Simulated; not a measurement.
# HfO3 (triplet): geometry optimisation

The runs use an electronic-structure code, Gaussian basis; UKS PBE0/def2-TZVP.

## 1. Starting geometry

4 atoms, charge 0, spin multiplicity 3.

Atoms are counted from 1 here; the program's logs count them from 0.

Bond lengths: Hf1–O2 1.828 Å, Hf1–O3 1.828 Å, Hf1–O4 1.828 Å. Angles: O2–Hf1–O3 112.9°, O2–Hf1–O4 112.9°, O3–Hf1–O4 112.9°.

The start was built by rule and, where that kept it together, relaxed with GFN2-xTB. Sticks and bond lists go by distance. No spin-orbit coupling is included. Elements past krypton take def2 core potentials. 

## 2. Relaxation

Contents of in.yaml:

```yaml
crystal:
  periodic: [false, false, false]
  atoms:
    - {symbol: Hf, position_ang: [0.000219, -0.000075, -0.105713]}
    - {symbol: O, position_ang: [1.758009, 0.010658, 0.396757]}
    - {symbol: O, position_ang: [-0.889216, 1.518277, 0.390199]}
    - {symbol: O, position_ang: [-0.871241, -1.528103, 0.392384]}
basis:
  gaussian: {orbitals: def2-TZVP}
magnetization: {spin_polarized: true, initial_magnetization: 2}
hamiltonian: {xc: pbe0}
relax: {f_tol: 0.004, max_steps: 80}
```

On the command line:

```console
$ dft run in.yaml --threads 1 --pin off --events-out ev --progress --plain --max-ram 2176MiB
```

Q: Estimate wall time and peak memory on 1 thread of Arm Neoverse V1, shared host.

About 3.5 min, with a peak of 0.39 GiB.
